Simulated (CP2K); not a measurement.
**PBE/DZVP-MOLOPT-SR-GTH (core potential) run of CH3F3Si (methyltrifluorosilane)**

What is the vertical ionisation energy of CH3F3Si (methyltrifluorosilane) at PBE/DZVP-MOLOPT-SR-GTH (core potential)? 

The calculation is run with CP2K 2026.2.

1 further run of the same task is left out (set aside as unsound or not needed).

### 1 The molecule

The species is CH3F3Si (8 atoms), meant as a singlet with charge 0. SMILES: `C[Si](F)(F)F`. The shape is that of a PBE0-D4/def2-TZVP optimisation.

Bond lengths: C1–Si2 1.828 Å, Si2–F3 1.579 Å, Si2–F4 1.579 Å, Si2–F5 1.579 Å, C1–H6 1.092 Å, C1–H7 1.092 Å, C1–H8 1.092 Å. Some angles: C1–Si2–F3 111.8°, C1–Si2–F4 111.8°, C1–Si2–F5 111.8°, F3–Si2–F4 107.1°, F3–Si2–F5 107.1°, F4–Si2–F5 107.1°, Si2–C1–H6 110.5°, Si2–C1–H7 110.5°, Si2–C1–H8 110.5°, H6–C1–H7 108.4°.

### 2 A single-point energy at PBE/DZVP-MOLOPT-SR-GTH (core potential)

qs.inp

```
&GLOBAL
   PROJECT qs
   RUN_TYPE ENERGY
   PRINT_LEVEL MEDIUM
&END GLOBAL
&FORCE_EVAL
   METHOD Quickstep
   &DFT
      BASIS_SET_FILE_NAME BASIS_MOLOPT
      POTENTIAL_FILE_NAME GTH_POTENTIALS
      # Quickstep
      &QS
         METHOD GPW
         EPS_DEFAULT 1.0E-10
      &END QS
      &MGRID
         CUTOFF 400
         REL_CUTOFF 50
         NGRIDS 4
      &END MGRID
      # no periodic images
      &POISSON
         PERIODIC NONE
         POISSON_SOLVER MULTIPOLE
      &END POISSON
      # self-consistent field
      &SCF
         SCF_GUESS ATOMIC
         EPS_SCF 1.0E-06
         MAX_SCF 30
         &OT
            MINIMIZER CG
            PRECONDITIONER FULL_ALL
         &END OT
         &OUTER_SCF
            EPS_SCF 1.0E-06
            MAX_SCF 8
         &END OUTER_SCF
      &END SCF
      # exchange and correlation
      &XC
         &XC_FUNCTIONAL PBE
         &END XC_FUNCTIONAL
      &END XC
      &PRINT
         &MOMENTS
            PERIODIC F
            REFERENCE COM
            MAX_MOMENT 1
         &END MOMENTS
         &MO_CUBES
            NLUMO 5
            NHOMO -1
            WRITE_CUBE F
         &END MO_CUBES
         &HIRSHFELD OFF
         &END HIRSHFELD
      &END PRINT
   &END DFT
   # atoms, cell and kinds
   &SUBSYS
      &CELL
         ABC 10.6 9.9 10.5
         PERIODIC NONE
      &END CELL
      &COORD
         UNIT bohr
         C     -1.5217964    -0.3452530     0.9902165
         Si     1.3280995     0.2673962    -0.8624710
         F      3.7291855    -1.0340581     0.3386389
         F      1.0760101    -0.7615596    -3.6517068
         F      1.9161823     3.1860782    -1.0540892
         H     -1.8938835    -2.3719842     1.0950963
         H     -1.3044779     0.3777563     2.9103672
         H     -3.1554647     0.5739098     0.1283124
      &END COORD
      &TOPOLOGY
         &CENTER_COORDINATES
         &END CENTER_COORDINATES
      &END TOPOLOGY
      &KIND C
         BASIS_SET DZVP-MOLOPT-SR-GTH-q4
         POTENTIAL GTH-PBE-q4
      &END KIND
      &KIND Si
         BASIS_SET DZVP-MOLOPT-SR-GTH-q4
         POTENTIAL GTH-PBE-q4
      &END KIND
      &KIND F
         BASIS_SET DZVP-MOLOPT-SR-GTH-q7
         POTENTIAL GTH-PBE-q7
      &END KIND
      &KIND H
         BASIS_SET DZVP-MOLOPT-SR-GTH-q1
         POTENTIAL GTH-PBE-q1
      &END KIND
   &END SUBSYS
&END FORCE_EVAL
```

Command:

```bash
$ OMP_NUM_THREADS=1 cp2k.psmp -i qs.inp > qs.out 2>&1
```

Log:

```text
CP2K| version string:                                       CP2K version 2026.2
[...]
 GLOBAL| Method name                                                        CP2K
[...]
 GLOBAL| Run type                                                         ENERGY
[...]
 DFT| Spin restricted Kohn-Sham (RKS) calculation                            RKS
 DFT| Multiplicity                                                             1
[...]
 DFT| Charge                                                                   0
[...]
 FUNCTIONAL| PBE:
 QS| Method:                                                                 GPW
[...]
 QS| Density cutoff [a.u.]:                                                200.0
[...]
 QS| Relative density cutoff [a.u.]:                                        25.0
[...]
                             - Atoms:                                          8
[...]
                             - Spherical basis functions:                     80
[...]
 Number of electrons:                                                         32
[...]
     1 OT CG       0.15E+00    0.9     0.20756958       -81.2128464866 -8.12E+01
[...]
    28 OT CG       0.97E-01    1.0     0.00000099       -84.3299527943 -1.83E-10
  *** SCF run converged in    28 steps ***
[...]
  Overlap energy of the core charge distribution:               0.00000092782810
  Self energy of the core charge distribution:               -220.76172039860293
  Core Hamiltonian energy:                                     62.68576301582407
  Hartree energy:                                              91.92235199427017
  Exchange-correlation energy:                                -18.17634833365857
  Total energy:                                               -84.32995279433916
[...]
                     Mulliken Population Analysis
 #  Atom  Element  Kind  Atomic population                           Net charge
       1     C        1          4.378984                             -0.378984
       2     Si       2          3.028990                              0.971010
       3     F        3          7.291046                             -0.291046
       4     F        3          7.290786                             -0.290786
       5     F        3          7.290418                             -0.290418
       6     H        4          0.906630                              0.093370
       7     H        4          0.906584                              0.093416
       8     H        4          0.906562                              0.093438
 # Total charge                             32.000000                 -0.000000
[...]
  Dipole moment [Debye]
    X= -0.1971910E+01 Y= -0.4235306E+00 Z=  0.1281986E+01  Total=      2.3898313
[...]
 HOMO - LUMO gap [eV] :   10.099528
 ENERGY| Total FORCE_EVAL ( QS ) energy [hartree]            -84.329952794339164
[...]
```

Wall time 46 s (1 thread of Arm Neoverse V2, shared host); peak memory 0.81 GiB.

### 3 The doublet cation

molecule.inp

```
&FORCE_EVAL
  METHOD QS
  &DFT
    BASIS_SET_FILE_NAME BASIS_MOLOPT
    POTENTIAL_FILE_NAME GTH_POTENTIALS
    CHARGE 1
    MULTIPLICITY 2
    UNRESTRICTED_KOHN_SHAM T
    &QS
      METHOD GPW
      EPS_DEFAULT 1.0E-10
    &END QS
    &MGRID
      CUTOFF 400
      REL_CUTOFF 50
      NGRIDS 4
    &END MGRID
    &POISSON
      PERIODIC NONE
      POISSON_SOLVER MULTIPOLE
    &END POISSON
    &SCF
      SCF_GUESS ATOMIC
      EPS_SCF 1.0E-06
      MAX_SCF 30
      &OT ON
        MINIMIZER CG
        PRECONDITIONER FULL_ALL
      &END OT
      &OUTER_SCF
        EPS_SCF 1.0E-06
        MAX_SCF 5
      &END OUTER_SCF
    &END SCF
    &XC
      &XC_FUNCTIONAL PBE
      &END XC_FUNCTIONAL
    &END XC
    &PRINT
      &MOMENTS
        PERIODIC F
        REFERENCE COM
        MAX_MOMENT 1
      &END MOMENTS
      &MO_CUBES
        NLUMO 3
        NHOMO -1
        WRITE_CUBE F
      &END MO_CUBES
      &HIRSHFELD OFF
      &END HIRSHFELD
    &END PRINT
  &END DFT
  &SUBSYS
    &CELL
      ABC [angstrom] 10.6 9.9 10.5
      PERIODIC NONE
    &END CELL
    &COORD
      C     -0.805300    -0.182700     0.524000
      Si     0.702800     0.141500    -0.456400
      F      1.973400    -0.547200     0.179200
      F      0.569400    -0.403000    -1.932400
      F      1.014000     1.686000    -0.557800
      H     -1.002200    -1.255200     0.579500
      H     -0.690300     0.199900     1.540100
      H     -1.669800     0.303700     0.067900
    &END COORD
    &TOPOLOGY
      &CENTER_COORDINATES
      &END CENTER_COORDINATES
    &END TOPOLOGY
    &KIND C
      BASIS_SET DZVP-MOLOPT-SR-GTH-q4
      POTENTIAL GTH-PBE-q4
    &END KIND
    &KIND Si
      BASIS_SET DZVP-MOLOPT-SR-GTH-q4
      POTENTIAL GTH-PBE-q4
    &END KIND
    &KIND F
      BASIS_SET DZVP-MOLOPT-SR-GTH-q7
      POTENTIAL GTH-PBE-q7
    &END KIND
    &KIND H
      BASIS_SET DZVP-MOLOPT-SR-GTH-q1
      POTENTIAL GTH-PBE-q1
    &END KIND
  &END SUBSYS
&END FORCE_EVAL

&GLOBAL
  PROJECT molecule
  RUN_TYPE ENERGY
  PRINT_LEVEL MEDIUM
&END GLOBAL
```

Command:

```bash
$ OMP_NUM_THREADS=1 cp2k.psmp -i molecule.inp -o molecule.out
```

Log, shortened:

```text
CP2K| version string:                                       CP2K version 2026.2
[...]
 GLOBAL| Method name                                                        CP2K
[...]
 GLOBAL| Run type                                                         ENERGY
[...]
 DFT| Spin unrestricted (spin-polarized) Kohn-Sham calculation               UKS
 DFT| Multiplicity                                                             2
[...]
 DFT| Charge                                                                   1
[...]
 FUNCTIONAL| PBE:
 QS| Method:                                                                 GPW
[...]
 QS| Density cutoff [a.u.]:                                                200.0
[...]
 QS| Relative density cutoff [a.u.]:                                        25.0
[...]
                             - Atoms:                                          8
[...]
                             - Spherical basis functions:                     80
[...]
 Number of electrons:                                                         16
[...]
     1 OT CG       0.15E+00    1.5     0.10176121       -80.9799874714 -8.10E+01
[...]
    14 OT CG       0.25E+00    1.7     0.00000085       -83.8677755915 -3.80E-10
  *** SCF run converged in    14 steps ***
[...]
  Overlap energy of the core charge distribution:               0.00000092782804
  Self energy of the core charge distribution:               -220.76172039860293
  Core Hamiltonian energy:                                     62.17458213631068
  Hartree energy:                                              92.49358440131685
  Exchange-correlation energy:                                -17.77422265833965
  Total energy:                                               -83.86777559148702
[...]
                     Mulliken Population Analysis
 #  Atom  Element  Kind  Atomic population (alpha,beta) Net charge  Spin moment
       1     C        1         2.310891     1.847289    -0.158180     0.463602
       2     Si       2         1.500555     1.415282     1.084163     0.085272
       3     F        3         3.635441     3.496503    -0.131944     0.138939
       4     F        3         3.635466     3.495813    -0.131279     0.139653
[...]
  Dipole moment [Debye]
    X= -0.4922001E+01 Y= -0.1054976E+01 Z=  0.3198077E+01  Total=      5.9637880
[...]
 HOMO - LUMO gap [eV] :    0.415067
 ENERGY| Total FORCE_EVAL ( QS ) energy [hartree]            -83.867775591487018
[...]
```

It took 1.9 min on 1 thread of Arm Neoverse V2, shared host; peak memory 1 GiB.

### 4 What came out

Level: PBE/DZVP-MOLOPT-SR-GTH (core potential).

```
                                          quantity         value
                     singlet CH3F3Si: total energy  -84.32995 Eh
                    singlet CH3F3Si: dipole moment        2.39 D
                      singlet CH3F3Si: HOMO energy      -9.00 eV
                      singlet CH3F3Si: LUMO energy       1.10 eV
                    singlet CH3F3Si: HOMO–LUMO gap      10.10 eV
                      doublet cation: total energy  -83.86778 Eh
doublet cation: HOMO energy (highest over α and β)     -16.47 eV
 doublet cation: LUMO energy (lowest over α and β)     -16.06 eV
                              doublet cation: ⟨S²⟩         0.752
vertical ionisation energy (to the doublet cation)     12.576 eV
```

**Reading.** Removing an electron at fixed nuclei costs 12.58 eV (1213 kJ/mol). −ε(HOMO) before ionisation, 9.00 eV, is 3.58 eV below this ionisation energy.
